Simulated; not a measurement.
**W36S71 defect cell: relaxing the atoms and single point**

Aim: for W36S71 defect cell, 2 runs in a chain (relaxing the atoms and single point).

Computed with an electronic-structure code (DFT PBE, scalar-relativistic, plane waves, PAW, and further levels as typed in the inputs, unless a step's input says otherwise).

1 further run of the same task is left out (it didn't finish).

## (1) The starting structure

The structure is trigonal, space group P3m1 (No. 156). Conventional cell: a = 18.918 Å, b = 18.918 Å, c = 17.140 Å, α = 90.00°, β = 90.00°, γ = 120.00°. Around W (site symmetry m) lie 6 S at 2.40 Å. S (site symmetry m) is surrounded by 3 W at 2.40 Å. Around S (site symmetry 1) lie 3 W at 2.40 Å. W (site symmetry 1) is surrounded by 6 S at 2.40 Å. Only part of the 28 independent sites is listed.

As a file:

```cif
data_structure
_symmetry_space_group_name_H-M 'P 1'
_symmetry_Int_Tables_number 1
_cell_length_a 18.9180
_cell_length_b 18.9180
_cell_length_c 17.1400
_cell_angle_alpha 90.000
_cell_angle_beta 90.000
_cell_angle_gamma 120.000
_cell_volume 5312.41
loop_
_atom_site_label
_atom_site_type_symbol
_atom_site_fract_x
_atom_site_fract_y
_atom_site_fract_z
_atom_site_occupancy
W1 W 0.05556 0.11111 0.50000 1
S1 S 0.11111 0.05556 0.59160 1
S2 S 0.11111 0.05556 0.40840 1
W2 W 0.05556 0.27778 0.50000 1
S3 S 0.11111 0.22222 0.59160 1
S4 S 0.11111 0.22222 0.40840 1
W3 W 0.05556 0.44444 0.50000 1
S5 S 0.11111 0.38889 0.59160 1
S6 S 0.11111 0.38889 0.40840 1
W4 W 0.05556 0.61111 0.50000 1
S7 S 0.11111 0.55556 0.59160 1
S8 S 0.11111 0.55556 0.40840 1
W5 W 0.05556 0.77778 0.50000 1
S9 S 0.11111 0.72222 0.59160 1
S10 S 0.11111 0.72222 0.40840 1
W6 W 0.05556 0.94444 0.50000 1
S11 S 0.11111 0.88889 0.59160 1
S12 S 0.11111 0.88889 0.40840 1
W7 W 0.22222 0.11111 0.50000 1
S13 S 0.27778 0.05556 0.59160 1
S14 S 0.27778 0.05556 0.40840 1
W8 W 0.22222 0.27778 0.50000 1
S15 S 0.27778 0.22222 0.59160 1
S16 S 0.27778 0.22222 0.40840 1
W9 W 0.22222 0.44444 0.50000 1
S17 S 0.27778 0.38889 0.59160 1
S18 S 0.27778 0.38889 0.40840 1
W10 W 0.22222 0.61111 0.50000 1
S19 S 0.27778 0.55556 0.59160 1
S20 S 0.27778 0.55556 0.40840 1
W11 W 0.22222 0.77778 0.50000 1
S21 S 0.27778 0.72222 0.59160 1
S22 S 0.27778 0.72222 0.40840 1
W12 W 0.22222 0.94444 0.50000 1
S23 S 0.27778 0.88889 0.59160 1
S24 S 0.27778 0.88889 0.40840 1
W13 W 0.38889 0.11111 0.50000 1
S25 S 0.44444 0.05556 0.59160 1
S26 S 0.44444 0.05556 0.40840 1
W14 W 0.38889 0.27778 0.50000 1
S27 S 0.44444 0.22222 0.59160 1
S28 S 0.44444 0.22222 0.40840 1
W15 W 0.38889 0.44444 0.50000 1
S29 S 0.44444 0.38889 0.59160 1
S30 S 0.44444 0.38889 0.40840 1
W16 W 0.38889 0.61111 0.50000 1
S31 S 0.44444 0.55556 0.59160 1
S32 S 0.44444 0.55556 0.40840 1
W17 W 0.38889 0.77778 0.50000 1
S33 S 0.44444 0.72222 0.59160 1
S34 S 0.44444 0.72222 0.40840 1
W18 W 0.38889 0.94444 0.50000 1
S35 S 0.44444 0.88889 0.59160 1
S36 S 0.44444 0.88889 0.40840 1
W19 W 0.55556 0.11111 0.50000 1
S37 S 0.61111 0.05556 0.59160 1
S38 S 0.61111 0.05556 0.40840 1
W20 W 0.55556 0.27778 0.50000 1
S39 S 0.61111 0.22222 0.59160 1
S40 S 0.61111 0.22222 0.40840 1
W21 W 0.55556 0.44444 0.50000 1
S41 S 0.61111 0.38889 0.59160 1
S42 S 0.61111 0.38889 0.40840 1
W22 W 0.55556 0.61111 0.50000 1
S43 S 0.61111 0.55556 0.40840 1
W23 W 0.55556 0.77778 0.50000 1
S44 S 0.61111 0.72222 0.59160 1
S45 S 0.61111 0.72222 0.40840 1
W24 W 0.55556 0.94444 0.50000 1
S46 S 0.61111 0.88889 0.59160 1
S47 S 0.61111 0.88889 0.40840 1
W25 W 0.72222 0.11111 0.50000 1
S48 S 0.77778 0.05556 0.59160 1
S49 S 0.77778 0.05556 0.40840 1
W26 W 0.72222 0.27778 0.50000 1
S50 S 0.77778 0.22222 0.59160 1
S51 S 0.77778 0.22222 0.40840 1
W27 W 0.72222 0.44444 0.50000 1
S52 S 0.77778 0.38889 0.59160 1
S53 S 0.77778 0.38889 0.40840 1
W28 W 0.72222 0.61111 0.50000 1
S54 S 0.77778 0.55556 0.59160 1
S55 S 0.77778 0.55556 0.40840 1
W29 W 0.72222 0.77778 0.50000 1
S56 S 0.77778 0.72222 0.59160 1
S57 S 0.77778 0.72222 0.40840 1
W30 W 0.72222 0.94444 0.50000 1
S58 S 0.77778 0.88889 0.59160 1
S59 S 0.77778 0.88889 0.40840 1
W31 W 0.88889 0.11111 0.50000 1
S60 S 0.94444 0.05556 0.59160 1
S61 S 0.94444 0.05556 0.40840 1
W32 W 0.88889 0.27778 0.50000 1
S62 S 0.94444 0.22222 0.59160 1
S63 S 0.94444 0.22222 0.40840 1
W33 W 0.88889 0.44444 0.50000 1
S64 S 0.94444 0.38889 0.59160 1
S65 S 0.94444 0.38889 0.40840 1
W34 W 0.88889 0.61111 0.50000 1
S66 S 0.94444 0.55556 0.59160 1
S67 S 0.94444 0.55556 0.40840 1
W35 W 0.88889 0.77778 0.50000 1
S68 S 0.94444 0.72222 0.59160 1
S69 S 0.94444 0.72222 0.40840 1
W36 W 0.88889 0.94444 0.50000 1
S70 S 0.94444 0.88889 0.59160 1
S71 S 0.94444 0.88889 0.40840 1
```

## (2) Relaxing the atoms: W36S71 defect cell, no spin

File input.yaml:

```yaml
crystal:
  lattice:
    - [18.918, 0.0, 0.0]
    - [-9.459, 16.3834685888, 0.0]
    - [0.0, 0.0, 17.14]
  atoms:
    - { symbol: W, position: [0.0555555556, 0.1111111111, 0.5] }
    - { symbol: S, position: [0.1111111111, 0.0555555556, 0.5915985998] }
    - { symbol: S, position: [0.1111111111, 0.0555555556, 0.4084014002] }
    - { symbol: W, position: [0.0555555556, 0.2777777778, 0.5] }
    - { symbol: S, position: [0.1111111111, 0.2222222222, 0.5915985998] }
    - { symbol: S, position: [0.1111111111, 0.2222222222, 0.4084014002] }
    - { symbol: W, position: [0.0555555556, 0.4444444444, 0.5] }
    - { symbol: S, position: [0.1111111111, 0.3888888889, 0.5915985998] }
    - { symbol: S, position: [0.1111111111, 0.3888888889, 0.4084014002] }
    - { symbol: W, position: [0.0555555556, 0.6111111111, 0.5] }
    - { symbol: S, position: [0.1111111111, 0.5555555556, 0.5915985998] }
    - { symbol: S, position: [0.1111111111, 0.5555555556, 0.4084014002] }
    - { symbol: W, position: [0.0555555556, 0.7777777778, 0.5] }
    - { symbol: S, position: [0.1111111111, 0.7222222222, 0.5915985998] }
    - { symbol: S, position: [0.1111111111, 0.7222222222, 0.4084014002] }
    - { symbol: W, position: [0.0555555556, 0.9444444444, 0.5] }
    - { symbol: S, position: [0.1111111111, 0.8888888889, 0.5915985998] }
    - { symbol: S, position: [0.1111111111, 0.8888888889, 0.4084014002] }
    - { symbol: W, position: [0.2222222222, 0.1111111111, 0.5] }
    - { symbol: S, position: [0.2777777778, 0.0555555556, 0.5915985998] }
    - { symbol: S, position: [0.2777777778, 0.0555555556, 0.4084014002] }
    - { symbol: W, position: [0.2222222222, 0.2777777778, 0.5] }
    - { symbol: S, position: [0.2777777778, 0.2222222222, 0.5915985998] }
    - { symbol: S, position: [0.2777777778, 0.2222222222, 0.4084014002] }
    - { symbol: W, position: [0.2222222222, 0.4444444444, 0.5] }
    - { symbol: S, position: [0.2777777778, 0.3888888889, 0.5915985998] }
    - { symbol: S, position: [0.2777777778, 0.3888888889, 0.4084014002] }
    - { symbol: W, position: [0.2222222222, 0.6111111111, 0.5] }
    - { symbol: S, position: [0.2777777778, 0.5555555556, 0.5915985998] }
    - { symbol: S, position: [0.2777777778, 0.5555555556, 0.4084014002] }
    - { symbol: W, position: [0.2222222222, 0.7777777778, 0.5] }
    - { symbol: S, position: [0.2777777778, 0.7222222222, 0.5915985998] }
    - { symbol: S, position: [0.2777777778, 0.7222222222, 0.4084014002] }
    - { symbol: W, position: [0.2222222222, 0.9444444444, 0.5] }
    - { symbol: S, position: [0.2777777778, 0.8888888889, 0.5915985998] }
    - { symbol: S, position: [0.2777777778, 0.8888888889, 0.4084014002] }
    - { symbol: W, position: [0.3888888889, 0.1111111111, 0.5] }
    - { symbol: S, position: [0.4444444444, 0.0555555556, 0.5915985998] }
    - { symbol: S, position: [0.4444444444, 0.0555555556, 0.4084014002] }
    - { symbol: W, position: [0.3888888889, 0.2777777778, 0.5] }
    - { symbol: S, position: [0.4444444444, 0.2222222222, 0.5915985998] }
    - { symbol: S, position: [0.4444444444, 0.2222222222, 0.4084014002] }
    - { symbol: W, position: [0.3888888889, 0.4444444444, 0.5] }
    - { symbol: S, position: [0.4444444444, 0.3888888889, 0.5915985998] }
    - { symbol: S, position: [0.4444444444, 0.3888888889, 0.4084014002] }
    - { symbol: W, position: [0.3888888889, 0.6111111111, 0.5] }
    - { symbol: S, position: [0.4444444444, 0.5555555556, 0.5915985998] }
    - { symbol: S, position: [0.4444444444, 0.5555555556, 0.4084014002] }
    - { symbol: W, position: [0.3888888889, 0.7777777778, 0.5] }
    - { symbol: S, position: [0.4444444444, 0.7222222222, 0.5915985998] }
    - { symbol: S, position: [0.4444444444, 0.7222222222, 0.4084014002] }
    - { symbol: W, position: [0.3888888889, 0.9444444444, 0.5] }
    - { symbol: S, position: [0.4444444444, 0.8888888889, 0.5915985998] }
    - { symbol: S, position: [0.4444444444, 0.8888888889, 0.4084014002] }
    - { symbol: W, position: [0.5555555556, 0.1111111111, 0.5] }
    - { symbol: S, position: [0.6111111111, 0.0555555556, 0.5915985998] }
    - { symbol: S, position: [0.6111111111, 0.0555555556, 0.4084014002] }
    - { symbol: W, position: [0.5555555556, 0.2777777778, 0.5] }
    - { symbol: S, position: [0.6111111111, 0.2222222222, 0.5915985998] }
    - { symbol: S, position: [0.6111111111, 0.2222222222, 0.4084014002] }
    - { symbol: W, position: [0.5555555556, 0.4444444444, 0.5] }
    - { symbol: S, position: [0.6111111111, 0.3888888889, 0.5915985998] }
    - { symbol: S, position: [0.6111111111, 0.3888888889, 0.4084014002] }
    - { symbol: W, position: [0.5555555556, 0.6111111111, 0.5] }
    - { symbol: S, position: [0.6111111111, 0.5555555556, 0.4084014002] }
    - { symbol: W, position: [0.5555555556, 0.7777777778, 0.5] }
    - { symbol: S, position: [0.6111111111, 0.7222222222, 0.5915985998] }
    - { symbol: S, position: [0.6111111111, 0.7222222222, 0.4084014002] }
    - { symbol: W, position: [0.5555555556, 0.9444444444, 0.5] }
    - { symbol: S, position: [0.6111111111, 0.8888888889, 0.5915985998] }
    - { symbol: S, position: [0.6111111111, 0.8888888889, 0.4084014002] }
    - { symbol: W, position: [0.7222222222, 0.1111111111, 0.5] }
    - { symbol: S, position: [0.7777777778, 0.0555555556, 0.5915985998] }
    - { symbol: S, position: [0.7777777778, 0.0555555556, 0.4084014002] }
    - { symbol: W, position: [0.7222222222, 0.2777777778, 0.5] }
    - { symbol: S, position: [0.7777777778, 0.2222222222, 0.5915985998] }
    - { symbol: S, position: [0.7777777778, 0.2222222222, 0.4084014002] }
    - { symbol: W, position: [0.7222222222, 0.4444444444, 0.5] }
    - { symbol: S, position: [0.7777777778, 0.3888888889, 0.5915985998] }
    - { symbol: S, position: [0.7777777778, 0.3888888889, 0.4084014002] }
    - { symbol: W, position: [0.7222222222, 0.6111111111, 0.5] }
    - { symbol: S, position: [0.7777777778, 0.5555555556, 0.5915985998] }
    - { symbol: S, position: [0.7777777778, 0.5555555556, 0.4084014002] }
    - { symbol: W, position: [0.7222222222, 0.7777777778, 0.5] }
    - { symbol: S, position: [0.7777777778, 0.7222222222, 0.5915985998] }
    - { symbol: S, position: [0.7777777778, 0.7222222222, 0.4084014002] }
    - { symbol: W, position: [0.7222222222, 0.9444444444, 0.5] }
    - { symbol: S, position: [0.7777777778, 0.8888888889, 0.5915985998] }
    - { symbol: S, position: [0.7777777778, 0.8888888889, 0.4084014002] }
    - { symbol: W, position: [0.8888888889, 0.1111111111, 0.5] }
    - { symbol: S, position: [0.9444444444, 0.0555555556, 0.5915985998] }
    - { symbol: S, position: [0.9444444444, 0.0555555556, 0.4084014002] }
    - { symbol: W, position: [0.8888888889, 0.2777777778, 0.5] }
    - { symbol: S, position: [0.9444444444, 0.2222222222, 0.5915985998] }
    - { symbol: S, position: [0.9444444444, 0.2222222222, 0.4084014002] }
    - { symbol: W, position: [0.8888888889, 0.4444444444, 0.5] }
    - { symbol: S, position: [0.9444444444, 0.3888888889, 0.5915985998] }
    - { symbol: S, position: [0.9444444444, 0.3888888889, 0.4084014002] }
    - { symbol: W, position: [0.8888888889, 0.6111111111, 0.5] }
    - { symbol: S, position: [0.9444444444, 0.5555555556, 0.5915985998] }
    - { symbol: S, position: [0.9444444444, 0.5555555556, 0.4084014002] }
    - { symbol: W, position: [0.8888888889, 0.7777777778, 0.5] }
    - { symbol: S, position: [0.9444444444, 0.7222222222, 0.5915985998] }
    - { symbol: S, position: [0.9444444444, 0.7222222222, 0.4084014002] }
    - { symbol: W, position: [0.8888888889, 0.9444444444, 0.5] }
    - { symbol: S, position: [0.9444444444, 0.8888888889, 0.5915985998] }
    - { symbol: S, position: [0.9444444444, 0.8888888889, 0.4084014002] }
  periodic: [true, true, false]
scf:
  occupations: { method: gaussian, width: 0.02 }
  n_extra_bands: 8
output:
  forces: true
  stress: false
  write_density: true
  write_potential: true
  elf: true
  volumetric_format: npy
kpoints:
  mp_grid: { grid: [1, 1, 1] }
hamiltonian:
  xc: pbe
relax:
  f_tol: 0.03
  max_steps: 100
```

The run is started by

```console
$ dft run input.yaml --threads 16 --pin off --max-ram 65536MiB --backend cpu --events-out ev --progress --plain --runs-dir out
```

What it wrote:

```text
[... 239 lines left out ...]
    - { symbol: W, position: [0.5556286186551396, 0.11153983516248023, 0.2856778879099533] }
    - { symbol: S, position: [0.6112445702769219, 0.05562228513846101, 0.3382194435159521] }
    - { symbol: S, position: [0.6107813304747225, 0.055390665237361324, 0.23306861102783336] }
    - { symbol: W, position: [0.5556098805783116, 0.27904272271499403, 0.28482774236045244] }
    - { symbol: S, position: [0.6111999976980073, 0.22386501561338468, 0.33784446761068515] }
    - { symbol: S, position: [0.6106796893950852, 0.2221086253890015, 0.23263655260144345] }
    - { symbol: W, position: [0.5579849966949405, 0.4493033267232146, 0.2814631883580317] }
    - { symbol: S, position: [0.6110776318294906, 0.394385918582168, 0.3358559213650904] }
    - { symbol: S, position: [0.6098961734601244, 0.38854030044776017, 0.2306373409644971] }
    - { symbol: W, position: [0.5579849966949405, 0.6086816699717261, 0.2814631883580317] }
    - { symbol: S, position: [0.6111111111111112, 0.5555555555555557, 0.2270616468557291] }
    - { symbol: W, position: [0.5556098805783116, 0.7765671578633178, 0.28482774236045244] }
    - { symbol: S, position: [0.6110776318294906, 0.7166917132473227, 0.3358559213650904] }
    - { symbol: S, position: [0.6098961734601243, 0.7213558730123641, 0.2306373409644971] }
    - { symbol: W, position: [0.5556286186551396, 0.9440887834926596, 0.2856778879099533] }
    - { symbol: S, position: [0.6111999976980073, 0.8873349820846228, 0.33784446761068515] }
    - { symbol: S, position: [0.6106796893950853, 0.888571064006084, 0.23263655260144345] }
    - { symbol: W, position: [0.7221353379126911, 0.11106766895634555, 0.28545362814514896] }
    - { symbol: S, position: [0.7775436828683183, 0.054843399446175514, 0.3378601074334713] }
    - { symbol: S, position: [0.7775813833101329, 0.055471355797765, 0.23271151395804857] }
    - { symbol: W, position: [0.7219336127257059, 0.2782272053948512, 0.2850602472646962] }
    - { symbol: S, position: [0.7775436828683182, 0.2227002834221427, 0.3378601074334713] }
    - { symbol: S, position: [0.7775813833101328, 0.22211002751236775, 0.23271151395804857] }
    - { symbol: W, position: [0.7211294361716651, 0.4455372304950018, 0.2834331772167703] }
    - { symbol: S, position: [0.7763980922463966, 0.39026857442027013, 0.33703414993358594] }
    - { symbol: S, position: [0.7778471425380498, 0.3888195241286171, 0.23201081558490877] }
    - { symbol: W, position: [0.7173633399434522, 0.6086816699717261, 0.2814631883580317] }
    - { symbol: S, position: [0.7722807480844989, 0.5555890348371763, 0.3358559213650904] }
    - { symbol: S, position: [0.7781263662189066, 0.5567704932065424, 0.2306373409644971] }
    - { symbol: W, position: [0.7211294361716649, 0.7755922056766631, 0.2834331772167703] }
    - { symbol: S, position: [0.7722807480844988, 0.7166917132473227, 0.3358559213650904] }
    - { symbol: S, position: [0.7781263662189064, 0.7213558730123641, 0.2306373409644971] }
    - { symbol: W, position: [0.7219336127257059, 0.9437064073308546, 0.2850602472646962] }
    - { symbol: S, position: [0.7763980922463967, 0.8861295178261265, 0.33703414993358594] }
    - { symbol: S, position: [0.7778471425380497, 0.8890276184094326, 0.23201081558490877] }
    - { symbol: W, position: [0.8887769192516208, 0.11088717183657502, 0.28529925225709246] }
    - { symbol: S, position: [0.9439663832445239, 0.054843399446175514, 0.3378601074334713] }
    - { symbol: S, position: [0.9445566391542991, 0.055471355797765, 0.23271151395804857] }
    - { symbol: W, position: [0.888776919251621, 0.27788974741504585, 0.28529925225709246] }
    - { symbol: S, position: [0.9444444444444444, 0.22222222222222224, 0.33788848140952893] }
    - { symbol: S, position: [0.9444444444444444, 0.22222222222222224, 0.23273651313574453] }
    - { symbol: W, position: [0.8884394612718156, 0.44473305394096097, 0.2850602472646962] }
    - { symbol: S, position: [0.943966383244524, 0.3891229837983484, 0.3378601074334713] }
    - { symbol: S, position: [0.9445566391542989, 0.389085283356534, 0.23271151395804857] }
    - { symbol: W, position: [0.8876239439516727, 0.611056786088355, 0.28482774236045244] }
    - { symbol: S, position: [0.942801651053282, 0.5554666689686594, 0.33784446761068515] }
    - { symbol: S, position: [0.9445580412776652, 0.5559869772715813, 0.23263655260144345] }
    - { symbol: W, position: [0.8876239439516728, 0.7765671578633178, 0.28482774236045244] }
    - { symbol: S, position: [0.9428310656006256, 0.7214155328003128, 0.33785288294429344] }
    - { symbol: S, position: [0.9447769757307591, 0.7223884878653797, 0.23260943723517152] }
    - { symbol: W, position: [0.8884394612718156, 0.9437064073308546, 0.2850602472646962] }
    - { symbol: S, position: [0.942801651053282, 0.8873349820846228, 0.33784446761068515] }
    - { symbol: S, position: [0.9445580412776652, 0.888571064006084, 0.23263655260144345] }
```

Run time: 26 min. Hardware: 16 threads of Intel Xeon at 2.50GHz (Skylake/Cascade Lake), shared host; peak memory 12 GiB.

Step by step:

| step | E - E(step 1) (eV/cell) | largest force component (eV/Å) |
| --- | --- | --- |
| 1 | 0.0000 | 0.8758 |
| 2 | 0.0558 | 1.6613 |
| 3 | -0.3772 | 0.1555 |
| 4 | -0.3972 | 0.0671 |
| 5 | -0.4121 | 0.0093 |

Step 1 is the start. Step 2 was tried and not accepted.

Density in a lattice plane of the grid's cell (edges 18.92 and 18.92 Å, at 0.231 of the third edge), which holds S.

Ten even steps from ' ' (0.07 e/Å³) to '@' (1.08 e/Å³):
```
::  ..--::  ..--::  ..--::  ..--::  ..--::  ..--
++..@@++==..@@++++..@@++++..@@++++..@@==++..@@==
  ::@@++  ::@@++  ::@@++  ::@@++  ::@@++  ::@@++
..  ..  ..  ..  ..  ..........  ......  ........
**  **%%++  **@@**  **@@**..**@@++..**@@**..**%%
..::@@@@..::@@@@..::@@%%..::@@@@..::@@@@..::@@@@
  ..::    ..::    ..::    ..::    ..::    ..::  
++  ::%%++  ::%%++  ::%%++..::%%++..::%%++  ::%%
::..@@**::..@@**::..@@**--..@@**--..@@**::..@@**
  ..**..  ..++..  ..++::  ::**::  ..++..  ..**..
::  ..--::  ..--::....----....--::....--::  ..--
++..@@==++..@@==++..@@==++..@@====..@@==++..@@==
  ::@@++  ::@@++  ::@@++  ::@@++  ::@@++  ::@@++
................................................
**  **@@**  **@@**..**@@**..**@@++  **@@**  **%%
..::@@@@..::@@@@..::@@@@..::@@@@..::@@@@..::@@@@
  ..::    ..::    ..::    ..::    ..::    ..::  
==  ::##==  ::##==  ::##==  ::##==  ::##==  ::##
::..@@**::..@@**::..@@**::..@@**::..@@**::..@@**
  ..**..  ..++..  ..++..  ..**..  ..**..  ..**..
```
Columns run along the first of these edges and rows up along the second, over one cell in 24 and 20 even steps from the bottom left corner. Atoms in the plane (fractional): S at (0.11, 0.06), S at (0.11, 0.22), S at (0.11, 0.39), S at (0.11, 0.56), S at (0.11, 0.72), S at (0.11, 0.89), S at (0.28, 0.06), S at (0.28, 0.22), S at (0.28, 0.39), S at (0.28, 0.56), S at (0.28, 0.72), S at (0.28, 0.89), S at (0.44, 0.06), S at (0.44, 0.22), S at (0.45, 0.39), S at (0.45, 0.56), S at (0.44, 0.72), S at (0.44, 0.89), S at (0.61, 0.06), S at (0.61, 0.22), S at (0.61, 0.39), S at (0.61, 0.56), S at (0.61, 0.72), S at (0.61, 0.89), S at (0.78, 0.06), S at (0.78, 0.22), S at (0.78, 0.39), S at (0.78, 0.56), S at (0.78, 0.72), S at (0.78, 0.89), S at (0.94, 0.06), S at (0.94, 0.22), S at (0.94, 0.39), S at (0.94, 0.56), S at (0.94, 0.72), S at (0.94, 0.89).

ELF in the same plane.

Ten even steps from '0' (0.04) to '9' (0.85):
```
712771277127712771277127
929192919291929192919291
069906990698069806990699
312231223122322232223222
919591959295929692959295
366836683667366735673567
037103710361037103710371
927992799279927992799279
746374637462746374627462
059505950595059505950595
712772277227723772277127
929092919290939192919290
069906990699069806990699
322232223222322332223222
919592969296929692969195
366836683668366836683668
037103710371036103710371
926992699269926992699269
746274637463746374627462
059505950595059505950595
```
Columns run along the first of these edges and rows up along the second, over one cell in 24 and 20 even steps from the bottom left corner. Atoms in the plane (fractional): S at (0.11, 0.06), S at (0.11, 0.22), S at (0.11, 0.39), S at (0.11, 0.56), S at (0.11, 0.72), S at (0.11, 0.89), S at (0.28, 0.06), S at (0.28, 0.22), S at (0.28, 0.39), S at (0.28, 0.56), S at (0.28, 0.72), S at (0.28, 0.89), S at (0.44, 0.06), S at (0.44, 0.22), S at (0.45, 0.39), S at (0.45, 0.56), S at (0.44, 0.72), S at (0.44, 0.89), S at (0.61, 0.06), S at (0.61, 0.22), S at (0.61, 0.39), S at (0.61, 0.56), S at (0.61, 0.72), S at (0.61, 0.89), S at (0.78, 0.06), S at (0.78, 0.22), S at (0.78, 0.39), S at (0.78, 0.56), S at (0.78, 0.72), S at (0.78, 0.89), S at (0.94, 0.06), S at (0.94, 0.22), S at (0.94, 0.39), S at (0.94, 0.56), S at (0.94, 0.72), S at (0.94, 0.89).

Both are smooth fields of the valence electrons: close to the nuclei they are not physical.

The highest ELF values outside the cores: 0.96 beside S, off the lines to its neighbours, 1.0 Å from S; 0.87 on the S–W line, 0.8 Å from S; 0.87 in the shell around S, 0.8 Å from S.

(Part 1 of 2 ends here.)
